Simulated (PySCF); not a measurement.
# C6H16N2Si: vibronic structure

Wanted: vibronic structure for C6H16N2Si (`CCN([SiH3])/N=C\C(C)C`).

Programs: PySCF 2.14.0, with routines of our own; each step states its level. All values are computed. Atoms count from 0.

## (1) The system as given

25 atoms, charge 0, multiplicity 1; geometry from: GFN2-xTB.

## (2) Vibronic structure: TDDFT CAM-B3LYP/6-31G*

The job: settings as JSON, then the geometry in Å.

```
{"job": {"kind": "vib", "xc": "CAM-B3LYP", "basis": "6-31G*", "tda": false}, "charge": 0, "multiplicity": 1}
C     -3.316437     0.885979     0.411873
C     -2.586329    -0.310827     1.010197
N     -1.246016    -0.460725     0.458890
Si    -1.052199    -1.280053    -1.065808
N     -0.380186     0.231150     1.222217
C      0.839765     0.485662     1.019426
C      1.797170     0.163507    -0.095600
C      2.725085    -0.972002     0.344618
C      2.607220     1.412267    -0.445836
H     -4.296327     0.996711     0.869542
H     -2.742355     1.792782     0.586675
H     -3.440218     0.752788    -0.660680
H     -3.152878    -1.225110     0.825984
H     -2.477311    -0.172587     2.088262
H     -0.864591    -0.351415    -2.189496
H      0.056156    -2.228783    -0.964930
H     -2.308855    -2.002473    -1.247920
H      1.283527     1.048676     1.835609
H      1.246502    -0.154368    -0.984771
H      3.269990    -0.685521     1.242367
H      3.444747    -1.200284    -0.439595
H      2.152419    -1.870776     0.564485
H      1.949062     2.221346    -0.756691
H      3.180510     1.748115     0.416273
H      3.300613     1.200087    -1.257262
```

Level: TDDFT CAM-B3LYP/6-31G* vertical-gradient vibronic structure (displaced harmonic oscillators, Condon), gas phase.

Started as:

```
$ OMP_NUM_THREADS=1 python excited_run.py task.json out
```

The driver reads the jobs from task.json and runs them one after another.

Log:

```text
final grid: 87288 points
cycle   1  E = -636.9598533267  dE =  1.122e+00  |g| = 3.824e-01  |ddm| = 4.386e+00
cycle   2  E = -636.9840770736  dE = -2.422e-02  |g| = 2.737e-01  |ddm| = 6.775e-01
cycle   3  E = -637.0020881748  dE = -1.801e-02  |g| = 5.960e-02  |ddm| = 2.862e-01
cycle   4  E = -637.0025973773  dE = -5.092e-04  |g| = 3.984e-02  |ddm| = 7.286e-02
cycle   5  E = -637.0029493905  dE = -3.520e-04  |g| = 5.666e-03  |ddm| = 4.022e-02
cycle   6  E = -637.0029578559  dE = -8.465e-06  |g| = 1.327e-03  |ddm| = 7.964e-03
cycle   7  E = -637.0029583290  dE = -4.731e-07  |g| = 6.032e-04  |ddm| = 2.099e-03
cycle   8  E = -637.0029584151  dE = -8.616e-08  |g| = 1.727e-04  |ddm| = 9.084e-04
cycle   9  E = -637.0029584231  dE = -7.976e-09  |g| = 6.248e-05  |ddm| = 2.449e-04
cycle  10  E = -637.0029584241  dE = -1.012e-09  |g| = 1.190e-05  |ddm| = 9.152e-05
cycle  11  E = -637.0029584241  dE = -4.502e-11  |g| = 2.733e-06  |ddm| = 2.046e-05
converged SCF energy = -637.0029584241

Singlet excitations (eV, f): 5.676 (0.0158)  5.901 (0.0022)  6.123 (0.2830)  6.823 (0.0097)  7.301 (0.0696)  7.884 (0.0578)

State S1  5.6755 eV  f = 0.01575  H-1->L+1 0.82, H->L+1 0.12
  relaxed dipole 0.996 D, largest gradient of the excitation energy 0.0809 Eh/bohr
  mode    cm-1        S   lambda/meV  Raman
   20    696.1    1.9018     164.1   0.795
   53   1733.5    0.3859      82.9   1.000
    3     62.1    6.9709      53.7   0.023
   26    885.4    0.4819      52.9   0.326
   14    407.3    0.8713      44.0   0.125
   35   1147.1    0.2381      33.9   0.270
   15    440.2    0.5909      32.3   0.099
   13    378.7    0.6048      28.4   0.075
    5    143.0    1.5493      27.5   0.027
   24    826.0    0.2664      27.3   0.157
   11    271.3    0.6597      22.2   0.042
   12    309.8    0.4740      18.2   0.039
  reorganisation energy 0.6955 eV, total S 18.129, 0-0 4.9801 eV

State S3  6.1234 eV  f = 0.28305  H->L+1 0.85, H-1->L+1 0.12
  relaxed dipole 1.819 D, largest gradient of the excitation energy 0.1059 Eh/bohr
  mode    cm-1        S   lambda/meV  Raman
   53   1733.5    0.9798     210.6   1.000
    2     50.3   24.0587     150.1   0.021
   16    553.3    0.7838      53.8   0.081
   25    831.6    0.4644      47.9   0.109
   20    696.1    0.4568      39.4   0.075
   19    641.9    0.4818      38.3   0.067
    3     62.1    4.5921      35.4   0.006
   11    271.3    0.5375      18.1   0.013
    5    143.0    0.8447      15.0   0.006
   12    309.8    0.3460      13.3   0.011
    9    239.4    0.4080      12.1   0.008
   24    826.0    0.0994      10.2   0.023
  reorganisation energy 0.7261 eV, total S 35.313, 0-0 5.3972 eV

State S5  7.3006 eV  f = 0.06959  H-1->L 0.93
  relaxed dipole 7.397 D, largest gradient of the excitation energy 0.0979 Eh/bohr
  mode    cm-1        S   lambda/meV  Raman
   20    696.1    3.7808     326.3   1.000
   25    831.6    1.8842     194.3   0.711
   13    378.7    3.2657     153.3   0.256
   21    791.1    1.2774     125.3   0.436
   31   1050.4    0.9450     123.1   0.569
   24    826.0    1.0323     105.7   0.384
    5    143.0    5.4537      96.7   0.061
   37   1203.4    0.6443      96.1   0.509
   29    984.3    0.7064      86.2   0.374
   15    440.2    1.3151      71.8   0.139
    4    129.6    3.9279      63.1   0.036
   18    599.9    0.7736      57.5   0.152
  reorganisation energy 1.7593 eV, total S 32.541, 0-0 5.5413 eV

State T1  4.0817 eV  f = 0.00000  H->L+1 0.87
  relaxed dipole 2.096 D, largest gradient of the excitation energy 0.2100 Eh/bohr
  mode    cm-1        S   lambda/meV  Raman
   53   1733.5    3.4589     743.4   1.000
   20    696.1    0.4342      37.5   0.020
    2     50.3    4.2647      26.6   0.001
   12    309.8    0.5626      21.6   0.005
   19    641.9    0.2690      21.4   0.011
    5    143.0    0.7708      13.7   0.002
    3     62.1    1.0575       8.1   0.000
   24    826.0    0.0773       7.9   0.005
   16    553.3    0.0890       6.1   0.003
   42   1367.8    0.0339       5.7   0.006
   13    378.7    0.0619       2.9   0.001
   21    791.1    0.0266       2.6   0.002
  reorganisation energy 0.9226 eV, total S 11.544, 0-0 3.1591 eV
  absorption maximum 4.100 eV, width 0.978 eV
```

Wall time 79 s (1 thread of AMD EPYC 7B13, shared host); peak memory 1.1 GiB.

Orbitals, density, ELF and potential are computed afterwards from the orbital file.

Frontier orbitals at CAM-B3LYP/6-31G*, with the share of their density that lies nearest to each atom:

| orbital | energy (eV) | lies on |
| --- | --- | --- |
| HOMO | -7.09 | N2 43 %; C5 22 %; N4 11 % |
| LUMO | 2.02 | H14, H15, H16 about 20 % each; Si3 15 %; N2 9 % |

ELF in a plane through or near 6 of the atoms.

Values, 10 rows by 14 columns:
```
0.00 0.00 0.00 0.00 0.00 0.00 0.00 0.00 0.00 0.00 0.00 0.00 0.00 0.00
0.00 0.00 0.00 0.00 0.00 0.00 0.00 0.00 0.00 0.00 0.00 0.00 0.00 0.00
0.00 0.00 0.00 0.39 0.25 0.03 0.00 0.00 0.00 0.86 0.53 0.02 0.00 0.00
0.00 0.00 0.02 0.90 0.94 0.24 0.08 0.20 0.00 1.00 0.92 0.82 0.65 0.00
0.00 0.00 0.01 0.29 0.49 0.75 0.33 0.13 0.18 0.23 0.40 0.88 0.68 0.00
0.00 0.00 0.00 0.02 0.19 0.45 0.61 0.08 0.85 0.09 0.27 0.10 0.01 0.00
0.00 0.00 0.12 0.99 0.54 0.10 0.05 0.22 0.52 0.50 0.02 0.00 0.00 0.00
0.00 0.00 0.00 0.52 0.12 0.00 0.98 1.00 0.35 1.00 0.91 0.00 0.00 0.00
0.00 0.00 0.00 0.00 0.00 0.00 0.93 0.91 0.14 0.95 0.51 0.00 0.00 0.00
0.00 0.00 0.00 0.00 0.00 0.00 0.00 0.00 0.00 0.00 0.00 0.00 0.00 0.00
```
The map spans 13.8 Å across and 10.1 Å up, centred on the molecule. Atoms in the plane (x, y in Å): C0 (3.3, 0.9), Si3 (1.0, -1.6), H10 (2.7, 1.8), H15 (-0.1, -2.5), H16 (2.3, -2.4), H23 (-3.2, 1.7).

On the surface of density 0.002 e/bohr³ the electrostatic potential runs from -1.39 V near N4 to 0.80 V near H14.

## (3) Vibronic structure: TDDFT LC-wPBE/6-31G*

The job, as its differences from that of step 2:

```diff
@@ -1,2 +1,2 @@
-{"job": {"kind": "vib", "xc": "CAM-B3LYP", "basis": "6-31G*", "tda": false}, "charge": 0, "multiplicity": 1}
+{"job": {"kind": "vib", "xc": "LC-wPBE", "basis": "6-31G*", "tda": false, "fwhm_ev": 0.01, "scf": {"max_cycle": 83}, "maxiter": 30, "grid": 0}, "charge": 0, "multiplicity": 1}
 C     -3.316437     0.885979     0.411873
```

With the program's defaults for keys left out, this is: TDDFT LC-wPBE/6-31G* vertical-gradient vibronic structure (displaced harmonic oscillators, Condon), gas phase.

Log:

```text
final grid: 20184 points
cycle   1  E = -636.9519295104  dE =  1.366e+00  |g| = 3.504e-01  |ddm| = 4.349e+00
cycle   2  E = -636.9875031637  dE = -3.557e-02  |g| = 1.737e-01  |ddm| = 5.516e-01
cycle   3  E = -636.9931832486  dE = -5.680e-03  |g| = 8.644e-02  |ddm| = 2.216e-01
cycle   4  E = -636.9948191568  dE = -1.636e-03  |g| = 2.590e-02  |ddm| = 8.605e-02
cycle   5  E = -636.9949851538  dE = -1.660e-04  |g| = 5.473e-03  |ddm| = 3.417e-02
cycle   6  E = -636.9949929548  dE = -7.801e-06  |g| = 1.715e-03  |ddm| = 9.880e-03
cycle   7  E = -636.9949939841  dE = -1.029e-06  |g| = 8.623e-04  |ddm| = 3.449e-03
cycle   8  E = -636.9949942063  dE = -2.222e-07  |g| = 1.504e-04  |ddm| = 1.560e-03
cycle   9  E = -636.9949942202  dE = -1.394e-08  |g| = 4.524e-05  |ddm| = 4.301e-04
cycle  10  E = -636.9949942213  dE = -1.106e-09  |g| = 1.359e-05  |ddm| = 1.106e-04
cycle  11  E = -636.9949942215  dE = -1.585e-10  |g| = 5.304e-06  |ddm| = 4.963e-05
converged SCF energy = -636.9949942215

Singlet excitations (eV, f): 5.748 (0.0103)  6.329 (0.3038)  6.472 (0.0173)  7.291 (0.0090)  8.088 (0.0657)  8.559 (0.0773)

State S1  5.7481 eV  f = 0.01032  H-1->L+1 0.83, H->L+1 0.09
  relaxed dipole 1.050 D, largest gradient of the excitation energy 0.0816 Eh/bohr
  mode    cm-1        S   lambda/meV  Raman
   20    696.1    2.4392     210.5   1.000
   53   1733.5    0.3663      78.7   0.931
   26    885.4    0.5258      57.7   0.349
   14    407.3    0.9940      50.2   0.140
    5    143.0    2.5959      46.0   0.045
    3     62.1    5.8623      45.2   0.019
   15    440.2    0.7415      40.5   0.122
   35   1147.1    0.2681      38.1   0.298
   13    378.7    0.6854      32.2   0.083
   24    826.0    0.2260      23.1   0.130
   11    271.3    0.6011      20.2   0.037
   19    641.9    0.1853      14.7   0.065
  reorganisation energy 0.7689 eV, total S 17.813, 0-0 4.9793 eV

State S2  6.3293 eV  f = 0.30379  H->L+1 0.84, H-1->L+1 0.08
  relaxed dipole 2.264 D, largest gradient of the excitation energy 0.1280 Eh/bohr
  mode    cm-1        S   lambda/meV  Raman
   53   1733.5    1.3185     283.4   1.000
   17    560.4    0.7621      52.9   0.060
   20    696.1    0.5025      43.4   0.061
    5    143.0    2.0500      36.4   0.011
   25    831.6    0.3420      35.3   0.060
   19    641.9    0.4359      34.7   0.045
    2     50.3    5.5334      34.5   0.004
   11    271.3    0.7235      24.3   0.013
    3     62.1    2.8202      21.7   0.003
   12    309.8    0.3952      15.2   0.010
   34   1136.7    0.0658       9.3   0.021
   32   1084.9    0.0615       8.3   0.018
  reorganisation energy 0.6458 eV, total S 15.664, 0-0 5.6835 eV

State S6  8.5588 eV  f = 0.07730  H->L+3 0.89
  relaxed dipole 4.207 D, largest gradient of the excitation energy 0.0789 Eh/bohr
  mode    cm-1        S   lambda/meV  Raman
    2     50.3   44.6382     278.4   0.087
   22    804.3    2.0176     201.2   1.000
   24    826.0    1.6872     172.8   0.882
   25    831.6    1.4874     153.4   0.788
    4    129.6    8.4516     135.8   0.109
    3     62.1   14.4700     111.5   0.043
   18    599.9    1.2711      94.5   0.350
   21    791.1    0.7492      73.5   0.359
   16    553.3    1.0692      73.4   0.251
   17    560.4    0.8632      60.0   0.208
   19    641.9    0.5789      46.1   0.183
   10    258.6    1.3226      42.4   0.068
  reorganisation energy 1.7147 eV, total S 81.907, 0-0 6.8441 eV

State T1  4.0395 eV  f = 0.00000  H->L+1 0.82
  relaxed dipole 2.073 D, largest gradient of the excitation energy 0.2264 Eh/bohr
  mode    cm-1        S   lambda/meV  Raman
   53   1733.5    4.0015     860.0   1.000
   20    696.1    0.3734      32.2   0.015
    2     50.3    4.6620      29.1   0.001
   12    309.8    0.5718      22.0   0.005
   19    641.9    0.2413      19.2   0.008
    5    143.0    0.8095      14.4   0.001
   42   1367.8    0.0551       9.4   0.009
   24    826.0    0.0832       8.5   0.005
   16    553.3    0.0866       5.9   0.002
    3     62.1    0.6321       4.9   0.000
   21    791.1    0.0387       3.8   0.002
   28    958.2    0.0210       2.5   0.002
  reorganisation energy 1.0372 eV, total S 11.990, 0-0 3.0023 eV
  absorption maximum 3.955 eV, width 1.047 eV
```

Run time: 53 s. Hardware: 1 thread of AMD EPYC 7B13, shared host; peak memory 1.1 GiB.

It converged, yet the result is unsound: grid level 0 is too coarse.

## (4) Results

```
                                                                                        quantity                               value
S1: vertical, reorganisation, 0-0, total S (step 2, TDDFT CAM-B3LYP/6-31G*, modes from GFN2-xTB)           5.68, 0.70, 4.98 eV; 18.1
S3: vertical, reorganisation, 0-0, total S (step 2, TDDFT CAM-B3LYP/6-31G*, modes from GFN2-xTB)           6.12, 0.73, 5.40 eV; 35.3
S5: vertical, reorganisation, 0-0, total S (step 2, TDDFT CAM-B3LYP/6-31G*, modes from GFN2-xTB)           7.30, 1.76, 5.54 eV; 32.5
                                                           surface potential, least and greatest                  -1.39 V and 0.80 V
                                                                                            runs  0 failed, 1 ended on unsound input
```

What this shows: In step 2 the harmonic model is doubtful. Where the total S runs above about 15, the geometry moves far on excitation and the harmonic model is stretched, so its 0-0 value is in doubt. The vibronic model keeps the ground-state modes (from xTB) and shifts them along the gradient alone, so it can miss much of the relaxation that a full optimisation finds.
